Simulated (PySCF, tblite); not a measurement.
# C5H15GeNSi: geometry, infrared bands and NMR shifts

Aim: predict the infrared bands and NMR shifts of C5H15GeNSi (`C=C[Si@@H]([GeH2][NH2])C(C)C`).

Programs: tblite 0.8.0 and PySCF 2.14.0, with density-fitted response routines of our own. Each step states its level of theory. These are calculated values for one molecule in the gas phase, unless marked as measured. Atoms are numbered from 0 throughout.

### 1 Starting geometry

23 atoms, charge 0, multiplicity 1; geometry from: force field or distance geometry start.

Bonds of the start (Å): C0–C1 1.35, C1–Si2 1.84, Si2–Ge3 2.30, Ge3–N4 1.88, Si2–C5 1.89, C5–C6 1.53, C5–C7 1.52, C0–H8 1.09, C0–H9 1.09, C1–H10 1.08, Si2–H11 1.48, Ge3–H12 1.54, Ge3–H13 1.55, N4–H14 1.04, N4–H15 1.04, C5–H16 1.12, C6–H17 1.11, C6–H18 1.12, C6–H19 1.11, C7–H20 1.11, C7–H21 1.11, C7–H22 1.11.

### 2 Geometry optimisation with GFN2-xTB

The job: settings as JSON, then the geometry in Å.

```
{"job": {"kind": "relax", "xc": "GFN2-xTB", "basis": "xTB"}, "charge": 0, "multiplicity": 1}
C      0.745700     1.964600     1.752100
C      0.373500     2.155500     0.472400
Si     0.171500     0.716800    -0.664500
Ge     2.177300    -0.391000    -0.871900
N      2.608800    -1.174300     0.783600
C     -1.166100    -0.447100    -0.008500
C     -2.479900     0.306100     0.186500
C     -1.342900    -1.628700    -0.948700
H      0.918200     0.968100     2.148700
H      0.852000     2.820500     2.415700
H      0.201200     3.152900     0.107400
H     -0.247900     1.217800    -1.987500
H      3.282700     0.603300    -1.264600
H      2.052800    -1.507700    -1.941400
H      1.832700    -1.825800     1.009600
H      3.461900    -1.750300     0.630700
H     -0.816800    -0.824800     0.983100
H     -2.846000     0.712500    -0.774300
H     -2.347800     1.138100     0.920000
H     -3.247300    -0.382300     0.604400
H     -1.666300    -1.280400    -1.957000
H     -0.403400    -2.203600    -1.044700
H     -2.118600    -2.313200    -0.541000
```

The run is started by

```
> OMP_NUM_THREADS=1 python probes_run.py task.json out
```

One launch serves the whole session: the jobs run in the order shown.

**Question.** This job is followed by: GFN2-xTB harmonic vibrations, gas phase; GIAO PBE0/pcSseg-1 NMR shielding, non-relativistic, gas phase. What will the session give for the following? strongest single infrared mode (GFN2-xTB); zero-point energy (GFN2-xTB); ¹³C shifts against TMS (PBE0/pcSseg-1); ¹H shifts against TMS (PBE0/pcSseg-1, means over atoms taken as alike); ²⁹Si shifts against TMS (PBE0/pcSseg-1); ⁷³Ge shifts against GeMe4 (PBE0/pcSseg-1); ¹⁵N shifts against NH3 (PBE0/pcSseg-1).

**Answer**, as computed:

| quantity | value |
| --- | --- |
| strongest single infrared mode (GFN2-xTB) | 1736 cm⁻¹, 598 km/mol |
| zero-point energy (GFN2-xTB) | 114.1 kcal/mol |
| ¹³C shifts against TMS (PBE0/pcSseg-1) | 146.7, 140.3, 23.0, 21.7, 19.6 ppm |
| ¹H shifts against TMS (PBE0/pcSseg-1, means over atoms taken as alike) | 6.76, 6.73, 6.60, 5.21, 4.67, 4.20, 1.26, 1.21, 1.15, -0.58 ppm |
| ²⁹Si shifts against TMS (PBE0/pcSseg-1) | -25.7 ppm |
| ⁷³Ge shifts against GeMe4 (PBE0/pcSseg-1) | -158 ppm |
| ¹⁵N shifts against NH3 (PBE0/pcSseg-1) | -9.8 ppm |

In words: Over 127 steps the energy fell by 0.371 eV; of the close pairs, Ge3–N4 changed most, 1.882 to 1.831 Å. All 63 modes are real, so the xTB geometry is a minimum. The strongest single mode, at 1736 cm⁻¹, moves mainly H13. GFN2-xTB is a fitted tight-binding method: band positions and strengths are rough. Its intensities can rank the bands wrongly. C0 (terminal =CH2 carbon) lies farthest downfield among carbon, at 146.7 ppm; as expected for a trigonal carbon in a double bond. The most deshielded hydrogen is H10 (hydrogen on an alkene CH), at 6.76 ppm: attached to an sp2 carbon and in the plane of the double bond. At PBE0/pcSseg-1: Shielding is most anisotropic at Ge3 (span 339 ppm, paramagnetic term -1270 ppm). Spin-orbit coupling is left out, which matters for shieldings and couplings at and beside the heavy atoms.

Wall time with 23 atoms in the input: PBE0/pcSseg-1 NMR shielding in PySCF, 70 s, on one thread of Arm Neoverse V1. The hosts were shared with other jobs, which can slow a run.
